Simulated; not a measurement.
# Be5ZnO6: a trial structure relaxed, part 2 of 3

Aim: relax a trial structure of Be5ZnO6 and see where it ends.

DFT PBE, scalar-relativistic, plane waves, PAW.

## 3. Rough relaxation on the coarse mesh

input.yaml

```yaml
crystal:
  lattice:
    - [2.91658628, 0.0, 0.0]
    - [-1.45829314, 2.52583781, 0.0]
    - [0.0, 0.0, 14.28829634]
  atoms:
    - { symbol: Be, position: [0.33333333, 0.66666667, 0.83333333] }
    - { symbol: Be, position: [0.66666667, 0.33333333, 0.66666667] }
    - { symbol: Be, position: [0.0, 0.0, 0.5] }
    - { symbol: Be, position: [0.33333333, 0.66666667, 0.33333333] }
    - { symbol: Be, position: [0.66666667, 0.33333333, 0.16666667] }
    - { symbol: Zn, position: [0.0, 0.0, 0.0] }
    - { symbol: O, position: [0.0, 0.0, 0.75] }
    - { symbol: O, position: [0.33333333, 0.66666667, 0.58333333] }
    - { symbol: O, position: [0.66666667, 0.33333333, 0.41666667] }
    - { symbol: O, position: [0.0, 0.0, 0.25] }
    - { symbol: O, position: [0.33333333, 0.66666667, 0.08333333] }
    - { symbol: O, position: [0.66666667, 0.33333333, 0.91666667] }
basis:
  ecutwfc: 420
kpoints:
  mp_grid: { grid: [6, 6, 2] }
hamiltonian:
  xc: pbe
scf:
  occupations: { method: gaussian, width: 0.1 }
  lower_state_search: "off"
output:
  forces: true
  stress: true
  eigenvalues: true
relax:
  adjacent_minimum: "off"
  f_tol: 0.04
  max_steps: 70
  cell: { stress_tol: 0.4 }
```

Started as:

```
dft run input.yaml --threads 1 --pin off --max-ram 2560MiB --backend cpu --events-out ev --progress --plain --runs-dir out
```

Standard output:

```text
Warning: RAYON_NUM_THREADS=1 ignored (pool sized by the plan → 1); use --threads N
Engine: dft, x86_64-unknown-linux-gnu
Pseudopotentials: kind: paw
Pseudopotential: Be, paw, valence charge 2, recommended cutoff 420 eV (normal), Be.paw
Pseudopotential: Zn, paw, valence charge 12, recommended cutoff 420 eV (normal), Zn.paw
Pseudopotential: O, paw, valence charge 6, recommended cutoff 420 eV (normal), O.paw
Functional definition: PBE
  parameter kappa = 0.804
  parameter beta = 0.06672455060314922
  exchange = pbe_x(kappa = kappa, mu = beta*pi^2/3)
  correlation = pbe_c(beta = beta)
Crystal: 12 atoms, lattice volume = 105.259 Å³
Basis set: ecut = 420 eV, 2039 PW (Γ), exchange–correlation on 40×40×192 points (8 copies of the dense FFT grid, shifted against one another)
Bands: 41, of which v1, the nominal top of the filled ones, is band 29 counted from 1 (28 counted from 0)
Symmetry: 12 space group operations
Space group: P-3m1 (ITA 164), of the structure as read, at distance tolerance 4.7e-5 Å
k-points: 14 of 72
Non-local potential: Be, projectors of the file, l = 0: 2, l = 1: 2, l = 2: 1
Non-local potential: Zn, projectors of the file, l = 0: 2, l = 1: 2, l = 2: 3, l = 3: 1
Non-local potential: O, projectors of the file, l = 0: 2, l = 1: 2, l = 2: 1
PAW form: soft (Blöchl's): semilocal exchange-correlation on the pseudo side does not see the compensation charge
PAW one-centre angular grid: Be, 110 points (default); XC on 64 Gauss nodes
PAW one-centre angular grid: Zn, 590 points (default); XC on 64 Gauss nodes
PAW one-centre angular grid: O, 110 points (default); XC on 64 Gauss nodes
Initial density: superposition of atomic densities (neutral atoms: chi_scale 0, normalization atom), corrected by the library's trained network
Initial wavefunctions: pseudopotential atomic-orbital guess
Functional: x = pbe(κ = 0.804, μ = 0.2195149727645171), c = pbe(β = 0.06672455060314922)
SCF iter   1: F=—  HF=-7192.514542 eV  |F-HF|=—  |Δ(HF+E_count)|=         —  Δρ=2.69e-3  dr2=3.51e-2  ethr=1.77e-3  ⟨swp⟩=8.8  Hψ=3080  notcnv=0  defer=4
preconditioner: auto → none  [insulator: Δε(μ)=3.136 eV  Ē_g=14.261 eV  σ=0.100 eV  W_gap=1.00  n_scr=10 (ndim 8)  ℏωp=27.6 eV  f_vac=0.000  D(μ)=0.00/eV (n_scr^D=0)  ε∞_Penn≈4.7]
SCF iter   2: F=—  HF=-7192.506880 eV  |F-HF|=—  |Δ(HF+E_count)|=   7.66e-3  Δρ=1.49e-3  dr2=9.76e-3  ethr=6.06e-5  ⟨swp⟩=1.9  Hψ=884  notcnv=0  defer=7
SCF iter   3: F=—  HF=-7192.505162 eV  |F-HF|=—  |Δ(HF+E_count)|=   1.72e-3  Δρ=1.37e-3  dr2=1.82e-3  ethr=1.68e-5  ⟨swp⟩=2.0  Hψ=811  notcnv=0  defer=7
SCF iter   4: F=—  HF=-7192.504338 eV  |F-HF|=—  |Δ(HF+E_count)|=   8.24e-4  Δρ=3.37e-4  dr2=7.74e-5  ethr=3.13e-6  ⟨swp⟩=2.0  Hψ=811  notcnv=0  defer=7
SCF iter   5: F=—  HF=-7192.504517 eV  |F-HF|=—  |Δ(HF+E_count)|=   1.80e-4  Δρ=8.33e-5  dr2=4.20e-6  ethr=1.34e-7  ⟨swp⟩=2.1  Hψ=967  notcnv=0  defer=29
SCF iter   6: F=—  HF=-7192.504517 eV  |F-HF|=—  |Δ(HF+E_count)|=   4.49e-7  Δρ=1.32e-5  dr2=1.14e-7  ethr=7.25e-9  ⟨swp⟩=2.0  Hψ=744  notcnv=0  defer=29
SCF iter   7: F=-7192.504517 eV  HF=-7192.504517 eV  |F-HF|=5.74e-9  |Δ(HF+E_count)|=   2.74e-8  Δρ=3.97e-6  dr2=1.33e-8  ethr=1.72e-10  ⟨swp⟩=12.0  Hψ=2779  notcnv=0
SCF 1 converged in 7 iterations: F = -7192.504517 eV  dr2 = 1.33e-8
relax step   1: F+E_penalty+E_count = -7192.50451702 eV  Δ(F+E_penalty+E_count) = +0.000e0 eV  max|allowed force component| = 2.833e0 eV/Å  Δτ_max = 0.0000 Å  P = -31.516 GPa  Ω = 105.259 Å³  (7 SCF iters, dr2 threshold 1.00e-7 eV, accepted)
Crystal: 12 atoms, lattice volume = 92.240 Å³
Basis set: ecut = 420 eV, 1833 PW (Γ), exchange–correlation on 40×40×192 points (8 copies of the dense FFT grid, shifted against one another)
Initial density: handed on by an earlier stage of this run
Initial wavefunctions: those handed on with the density
iter 1 solved again at ethr=7.69e-4 eV; its pass at ethr=3.10e-3 eV (dr2=4.46e-1 eV) is discarded
SCF iter   1: F=—  HF=-7195.562735 eV  |F-HF|=—  |Δ(HF+E_count)|=         —  Δρ=1.62e-2  dr2=4.41e-1  ethr=7.69e-4  ⟨swp⟩=2.4  Hψ=2875  notcnv=0
preconditioner: auto → none  [insulator: Δε(μ)=3.309 eV  Ē_g=15.878 eV  σ=0.100 eV  W_gap=1.00  n_scr=10 (ndim 8)  ℏωp=29.4 eV  f_vac=0.000  D(μ)=0.00/eV (n_scr^D=0)  ε∞_Penn≈4.4]
SCF iter   2: F=—  HF=-7195.465274 eV  |F-HF|=—  |Δ(HF+E_count)|=   9.75e-2  Δρ=7.20e-3  dr2=1.01e-1  ethr=7.60e-4  ⟨swp⟩=3.6  Hψ=1255  notcnv=0  defer=13
SCF iter   3: F=—  HF=-7195.445406 eV  |F-HF|=—  |Δ(HF+E_count)|=   1.99e-2  Δρ=3.77e-3  dr2=2.44e-2  ethr=1.74e-4  ⟨swp⟩=2.1  Hψ=1050  notcnv=0  defer=61
SCF iter   4: F=—  HF=-7195.438106 eV  |F-HF|=—  |Δ(HF+E_count)|=   7.30e-3  Δρ=1.52e-3  dr2=1.93e-3  ethr=4.20e-5  ⟨swp⟩=2.0  Hψ=861  notcnv=0  defer=61
SCF iter   5: F=—  HF=-7195.437615 eV  |F-HF|=—  |Δ(HF+E_count)|=   4.91e-4  Δρ=3.95e-4  dr2=7.94e-5  ethr=3.32e-6  ⟨swp⟩=2.1  Hψ=998  notcnv=0  defer=71
SCF iter   6: F=—  HF=-7195.437497 eV  |F-HF|=—  |Δ(HF+E_count)|=   1.17e-4  Δρ=7.40e-5  dr2=2.54e-6  ethr=1.37e-7  ⟨swp⟩=2.0  Hψ=822  notcnv=0  defer=71
SCF iter   7: F=-7195.437497 eV  HF=-7195.437497 eV  |F-HF|=5.95e-8  |Δ(HF+E_count)|=   1.92e-7  Δρ=2.25e-5  dr2=2.11e-7  ethr=2.07e-9  ⟨swp⟩=14.0  Hψ=3112  notcnv=0
SCF 2 converged in 7 iterations: F = -7195.437497 eV  dr2 = 2.11e-7
relax step   2: F+E_penalty+E_count = -7195.43749735 eV  Δ(F+E_penalty+E_count) = -2.933e0 eV  max|allowed force component| = 1.676e0 eV/Å  Δτ_max = 0.1504 Å  P = -19.994 GPa  Ω = 92.240 Å³  energy of the carried Pulay correction = +6.402e-2 eV  (7 SCF iters, dr2 threshold 1.20e-6 eV, accepted)
Crystal: 12 atoms, lattice volume = 81.383 Å³
Basis set: ecut = 420 eV, 1611 PW (Γ), exchange–correlation on 40×40×192 points (8 copies of the dense FFT grid, shifted against one another)
iter 1 solved again at ethr=6.16e-4 eV; its pass at ethr=3.10e-3 eV (dr2=3.57e-1 eV) is discarded
SCF iter   1: F=—  HF=-7196.730900 eV  |F-HF|=—  |Δ(HF+E_count)|=         —  Δρ=1.74e-2  dr2=3.55e-1  ethr=6.16e-4  ⟨swp⟩=3.4  Hψ=3110  notcnv=0
preconditioner: auto → none  [insulator: Δε(μ)=3.318 eV  Ē_g=17.332 eV  σ=0.100 eV  W_gap=1.00  n_scr=10 (ndim 8)  ℏωp=31.3 eV  f_vac=0.000  D(μ)=0.00/eV (n_scr^D=0)  ε∞_Penn≈4.3]
SCF iter   2: F=—  HF=-7196.645619 eV  |F-HF|=—  |Δ(HF+E_count)|=   8.53e-2  Δρ=7.23e-3  dr2=7.47e-2  ethr=6.12e-4  ⟨swp⟩=4.4  Hψ=1231  notcnv=0  defer=7
SCF iter   3: F=—  HF=-7196.631069 eV  |F-HF|=—  |Δ(HF+E_count)|=   1.46e-2  Δρ=2.99e-3  dr2=1.98e-2  ethr=1.29e-4  ⟨swp⟩=2.1  Hψ=1056  notcnv=0  defer=58
SCF iter   4: F=—  HF=-7196.625923 eV  |F-HF|=—  |Δ(HF+E_count)|=   5.15e-3  Δρ=1.48e-3  dr2=2.07e-3  ethr=3.41e-5  ⟨swp⟩=2.1  Hψ=851  notcnv=0  defer=58
SCF iter   5: F=—  HF=-7196.625404 eV  |F-HF|=—  |Δ(HF+E_count)|=   5.19e-4  Δρ=4.39e-4  dr2=8.66e-5  ethr=3.57e-6  ⟨swp⟩=2.1  Hψ=927  notcnv=0  defer=75
SCF iter   6: F=—  HF=-7196.625345 eV  |F-HF|=—  |Δ(HF+E_count)|=   5.87e-5  Δρ=7.38e-5  dr2=2.65e-6  ethr=1.49e-7  ⟨swp⟩=2.0  Hψ=808  notcnv=0  defer=75
SCF iter   7: F=-7196.625345 eV  HF=-7196.625345 eV  |F-HF|=3.46e-7  |Δ(HF+E_count)|=   1.60e-7  Δρ=2.60e-5  dr2=4.80e-7  ethr=2.07e-9  ⟨swp⟩=15.1  Hψ=3387  notcnv=0
SCF 3 converged in 7 iterations: F = -7196.625345 eV  dr2 = 4.80e-7
relax step   3: F+E_penalty+E_count = -7196.62534485 eV  Δ(F+E_penalty+E_count) = -1.188e0 eV  max|allowed force component| = 5.127e-1 eV/Å  Δτ_max = 0.1240 Å  P = +0.021 GPa  Ω = 81.383 Å³  energy of the carried Pulay correction = +1.243e-1 eV  (7 SCF iters, dr2 threshold 1.20e-6 eV, accepted)
[... 11 lines left out ...]
relax step   4: F+E_penalty+E_count = -7196.73284995 eV  Δ(F+E_penalty+E_count) = -1.075e-1 eV  max|allowed force component| = 2.025e-1 eV/Å  Δτ_max = 0.0758 Å  P = -1.601 GPa  Ω = 81.559 Å³  energy of the carried Pulay correction = +1.232e-1 eV  (6 SCF iters, dr2 threshold 1.20e-6 eV, accepted)
[... 10 lines left out ...]
relax step   5: F+E_penalty+E_count = -7196.74564843 eV  Δ(F+E_penalty+E_count) = -1.280e-2 eV  max|allowed force component| = 8.679e-2 eV/Å  Δτ_max = 0.0231 Å  P = +0.234 GPa  Ω = 80.859 Å³  energy of the carried Pulay correction = +1.274e-1 eV  (6 SCF iters, dr2 threshold 1.20e-6 eV, accepted)
[... 11 lines left out ...]
relax step   6: F+E_penalty+E_count = -7196.74601635 eV  Δ(F+E_penalty+E_count) = -3.679e-4 eV  max|allowed force component| = 1.160e-3 eV/Å  Δτ_max = 0.0052 Å  P = +0.013 GPa  Ω = 80.943 Å³  energy of the carried Pulay correction = +1.269e-1 eV  (6 SCF iters, dr2 threshold 4.71e-7 eV, accepted)
[... 11 lines left out ...]
relax step   7: F+E_penalty+E_count = -7196.70867707 eV  Δ(F+E_penalty+E_count) = +3.734e-2 eV  max|allowed force component| = 5.387e-3 eV/Å  Δτ_max = 0.0000 Å  P = -0.839 GPa  Ω = 80.943 Å³  stress off target by 8.42e-1 GPa  SCF on the basis re-selected at this cell (its energy is not comparable with the rows above)  (6 SCF iters)
[... 12 lines left out ...]
relax step   8: F+E_penalty+E_count = -7196.71144184 eV  Δ(F+E_penalty+E_count) = -2.765e-3 eV  max|allowed force component| = 3.423e-3 eV/Å  Δτ_max = 0.0014 Å  P = +0.061 GPa  Ω = 80.625 Å³  energy of the carried Pulay correction = +1.984e-3 eV  (6 SCF iters, dr2 threshold 1.20e-6 eV, accepted)
iter 1 solved again at ethr=1.79e-7 eV; its pass at ethr=3.10e-3 eV (dr2=1.04e-4 eV) is discarded
SCF iter   1: F=—  HF=-7196.708935 eV  |F-HF|=—  |Δ(HF+E_count)|=         —  Δρ=5.45e-5  dr2=3.55e-7  ethr=1.79e-7  ⟨swp⟩=3.4  Hψ=4477  notcnv=0
preconditioner: auto → none  [insulator: Δε(μ)=3.970 eV  Ē_g=17.249 eV  σ=0.100 eV  W_gap=1.00  n_scr=10 (ndim 8)  ℏωp=31.5 eV  f_vac=0.000  D(μ)=0.00/eV (n_scr^D=0)  ε∞_Penn≈4.3]
SCF iter   2: F=—  HF=-7196.708922 eV  |F-HF|=—  |Δ(HF+E_count)|=   1.32e-5  Δρ=2.59e-5  dr2=8.68e-8  ethr=6.11e-10  ⟨swp⟩=2.0  Hψ=980  notcnv=0
SCF iter   3: F=—  HF=-7196.708922 eV  |F-HF|=—  |Δ(HF+E_count)|=   1.46e-7  Δρ=7.13e-6  dr2=8.57e-9  ethr=1.50e-10  ⟨swp⟩=2.1  Hψ=908  notcnv=0
iter 4 did not close the SCF: its close was put off for the readings that it lacked (scf_convergence_deferred on its scf_iter line)
SCF iter   4: F=-7196.708922 eV  HF=-7196.708922 eV  |F-HF|=3.99e-10  |Δ(HF+E_count)|=   6.91e-9  Δρ=1.62e-6  dr2=7.80e-10  ethr=1.48e-11  ⟨swp⟩=2.0  Hψ=904  notcnv=0
iter 5 did not close the SCF: its close was put off for the readings that it lacked (scf_convergence_deferred on its scf_iter line)
SCF iter   5: F=-7196.708922 eV  HF=-7196.708922 eV  |F-HF|=5.82e-11  |Δ(HF+E_count)|=  2.29e-10  Δρ=4.72e-7  dr2=6.18e-11  ethr=1.35e-12  ⟨swp⟩=2.0  Hψ=895  notcnv=0
SCF iter   6: F=-7196.708922 eV  HF=-7196.708922 eV  |F-HF|=3.64e-12  |Δ(HF+E_count)|=  6.73e-11  Δρ=1.75e-7  dr2=1.50e-11  ethr=1.00e-12  ⟨swp⟩=4.3  Hψ=1628  notcnv=0
SCF 9 converged in 6 iterations: F = -7196.708922 eV  dr2 = 1.50e-11
relax step   9: F+E_penalty+E_count = -7196.70892189 eV  Δ(F+E_penalty+E_count) = +2.520e-3 eV  max|allowed force component| = 3.260e-3 eV/Å  Δτ_max = 0.0000 Å  P = +0.028 GPa  Ω = 80.625 Å³  stress off target by 5.36e-2 GPa  SCF on the basis re-selected at this cell (its energy is not comparable with the rows above)  (6 SCF iters)
basis re-selected at this cell: Δ(F+E_penalty+E_count) = +2.520e-3 eV, ΔP = -0.033 GPa vs the last step (what re-selecting the basis moved, of the pressure what is left beyond the Pulay correction that the steps carried, after the strain that the cell walked since its last selection, with what the two solves' SCF thresholds leave and, on support functions, any second-order correction that the steps lacked; it is no measure of the basis error at this ecutwfc). This SCF's stress stands 5.36e-2 GPa from its target on what of the cell is left free (relax.cell.stress_tol is 4.00e-1 GPa) and its largest allowed force component is 3.26e-3 eV/Å (relax.f_tol is 4.00e-2 eV/Å): within both
SCF converged after 6 iterations
Free energy (F): -7196.708922 eV
Harris-Foulkes:  -7196.708922 eV  (|F-HF|=3.64e-12)
Internal energy: -7196.708922 eV  (E = F + TS)
E sigma→0 (E₀):  -7196.708922 eV
Fermi energy:    10.967905 eV
--- Per-component energies (eV) ---
  E_band       = 144.696196
  E_kinetic    = 1299.677200
  E_local      = -4407.904516  (includes V_loc(G=0)·N_el)
  E_nonlocal   = 928.179233
  E_hartree    = 1840.551351
  E_xc         = -682.745251
  E_vxc        = -727.284039  (∫ρ·V_xc dr)
  E_paw        = -3080.764836  (= ΣΔE_a)
  E_vpaw       = -629.089096  (= ΣTr[D̂ρ^β])
  E_aug_tail   = 0.014606  (compensation charges beyond the density's cutoff)
  E_ewald      = -3093.716708
  E_smearing   = -0.000000  (= −TS)
  E_closure    = 0.000000  (closes the sum)
  Σ components = -7196.708922   (vs F -7196.708922, Δ=0.00e0)
--- Forces (eV/Å), atoms counted from 1 ---
  atom   1  Be     0.00000000     0.00000000    -0.00069962
  atom   2  Be    -0.00000000    -0.00000000    -0.00123652
  atom   3  Be    -0.00000000    -0.00000000     0.00000000
  atom   4  Be     0.00000000     0.00000000     0.00123652
  atom   5  Be    -0.00000000    -0.00000000     0.00069962
  atom   6  Zn     0.00000000     0.00000000     0.00000000
  atom   7  O     -0.00000000    -0.00000000    -0.00013040
  atom   8  O     -0.00000000    -0.00000000     0.00111225
  atom   9  O      0.00000000     0.00000000    -0.00111225
  atom  10  O      0.00000000     0.00000000     0.00013040
  atom  11  O      0.00000000     0.00000000    -0.00326003
  atom  12  O     -0.00000000    -0.00000000     0.00326003
  max |Σ_I F_I| component: 9.40e-18 eV/Å
--- Stress (GPa, compression-positive) ---
        0.015729      -0.000000       0.000000
       -0.000000       0.015729       0.000000
        0.000000       0.000000       0.053593
  P = ⅓ Tr σ = 0.0284 GPa (0.284 kbar)
--- Band table (eV; the first three rows and the last of 14) ---
  k-point 0: bands = ["-10.7390", "-10.3968", "-10.2244", "-9.3814", "-9.0274", "-8.4237", "1.0509", "2.9410", "3.2955", "3.2955", "3.4718", "4.0457", "4.0457", "4.2820", "6.2553", "6.8429", "8.3399", "8.3399", "8.3418", "8.3418", "8.4997", "8.4997", "8.5268", "8.5268", "8.6708", "8.6708", "8.7100", "8.9078", "8.9078", "12.9506", "16.5549", "16.7826", "17.0837", "17.1991", "17.2591", "20.5133", "21.0703", "21.0703", "21.8896", "21.8896", "22.9256"]
  k-point 1: bands = ["-10.6515", "-10.6113", "-9.9525", "-9.6591", "-8.8186", "-8.5002", "1.1040", "2.5871", "3.2955", "3.2955", "3.7802", "4.0457", "4.0457", "4.7636", "5.2534", "7.6807", "8.3167", "8.3167", "8.3625", "8.4052", "8.4052", "8.4162", "8.4162", "8.5979", "8.5979", "8.6412", "8.6412", "8.9093", "8.9093", "12.9923", "16.6089", "16.6667", "16.8739", "17.2937", "17.4445", "20.4619", "21.0943", "21.0943", "21.7988", "21.7988", "23.1039"]
  k-point 2: bands = ["-10.3386", "-10.0246", "-9.8377", "-9.0626", "-8.6936", "-8.1387", "1.5522", "2.8170", "3.2054", "3.4895", "3.5358", "3.9458", "4.2030", "4.2732", "5.7410", "6.1362", "6.3851", "6.8754", "7.0142", "7.4193", "7.5060", "7.6798", "7.7262", "8.0083", "8.0231", "8.4049", "8.6846", "8.7913", "8.8904", "13.5557", "17.7357", "18.1202", "18.3033", "18.4920", "18.8496", "20.7764", "21.0092", "21.3631", "21.7678", "22.2912", "22.3750"]
  k-point 13: bands = ["-8.0159", "-8.0159", "-7.7189", "-7.7187", "-7.7158", "-7.7158", "2.5336", "2.5336", "2.6577", "2.7177", "2.7177", "3.1599", "3.2533", "3.2533", "4.0042", "4.0099", "4.0099", "4.3152", "4.5274", "4.5274", "5.1700", "5.4770", "5.4770", "7.3601", "7.3718", "7.3718", "7.4340", "7.5735", "7.5735", "16.8357", "17.1642", "17.1642", "19.7325", "19.7581", "19.7581", "21.0606", "21.4249", "21.4249", "22.1151", "22.2748", "22.2748"]
--- Relaxed structure (7 steps of the walk, 7 accepted, 2 SCFs on fresh bases) ---
  F+E_penalty+E_count = -7196.70892189 eV   max|allowed force component| = 3.260e-3 eV/Å   (the final SCF, on the basis selected at the relaxed cell)
  cell:  # Å, volume = 80.6249 Å³
    - [2.6487805595950618, -6.485282852247344e-31, 3.521742881084886e-17]
    - [-1.3243902797975309, 2.2939112536596844, -1.7608714405422604e-17]
    - [1.725294611421069e-16, 9.55803224236311e-30, 13.269260216323302]
  atoms:
    - { symbol: Be, position: [0.33333333333333337, 0.6666666666666667, 0.8167084416927233] }
    - { symbol: Be, position: [0.6666666666666667, 0.33333333333333337, 0.6581225760822854] }
    - { symbol: Be, position: [-2.465190328815662e-32, -1.2469569433838807e-31, 0.5] }
    - { symbol: Be, position: [0.33333333333333337, 0.6666666666666667, 0.34187742391771475] }
    - { symbol: Be, position: [0.6666666666666666, 0.33333333333333337, 0.1832915583072766] }
    - { symbol: Zn, position: [8.162075980040109e-32, -1.2469569433838803e-31, 2.07406528224837e-19] }
    - { symbol: O, position: [4.689540300510391e-18, -8.276112223078573e-31, 0.7370668093045489] }
    - { symbol: O, position: [0.33333333333333337, 0.6666666666666667, 0.5790408011141996] }
    - { symbol: O, position: [0.6666666666666666, 0.33333333333333337, 0.42095919888580013] }
    - { symbol: O, position: [-4.689540300510886e-18, 1.8767167038336369e-31, 0.26293319069545107] }
    - { symbol: O, position: [0.33333333333333337, 0.6666666666666667, 0.10769303733404607] }
    - { symbol: O, position: [0.6666666666666666, 0.33333333333333337, 0.8923069626659539] }
```

Run time: 71 s. Hardware: 1 thread of Intel Xeon at 2.50GHz (Skylake/Cascade Lake), shared host; peak memory 0.42 GiB.

The steps of the relaxation:

```
step  E - E(step 1) (eV/cell)  largest force component (eV/Å)  pressure (GPa)  volume (Å³)
   1                   0.0000                          2.8326          -31.52       105.26
   2                  -2.9330                          1.6763          -19.99        92.24
   3                  -4.1208                          0.5127            0.02        81.38
   4                  -4.2283                          0.2025           -1.60        81.56
   5                  -4.2411                          0.0868            0.23        80.86
   6                  -4.2415                          0.0012            0.01        80.94
   7                  -4.2042                          0.0054           -0.84        80.94
   8                  -4.2069                          0.0034            0.06        80.62
   9                  -4.2044                          0.0033            0.03        80.62
```

Step 1 is the start. Steps 7, 9 each repeat the geometry before them on a plane-wave basis chosen anew, so the energy can jump there without any move.

|  | before | after | change |
| --- | --- | --- | --- |
| a (Å) | 2.917 | 2.649 | -9.2 % |
| b (Å) | 2.917 | 2.649 | -9.2 % |
| c (Å) | 14.288 | 13.269 | -7.1 % |
| volume (Å³/atom) | 8.77 | 6.72 | -23.4 % |
| shortest distance (Å) | 2.062 | 1.829 | -11.3 % |
| space group (0.01 Å) | P-3m1 | P-3m1 | same |

The run keeps the 12 symmetry operations of the start, so it could not have lowered the symmetry.

(Continued in part 3 of 3.)
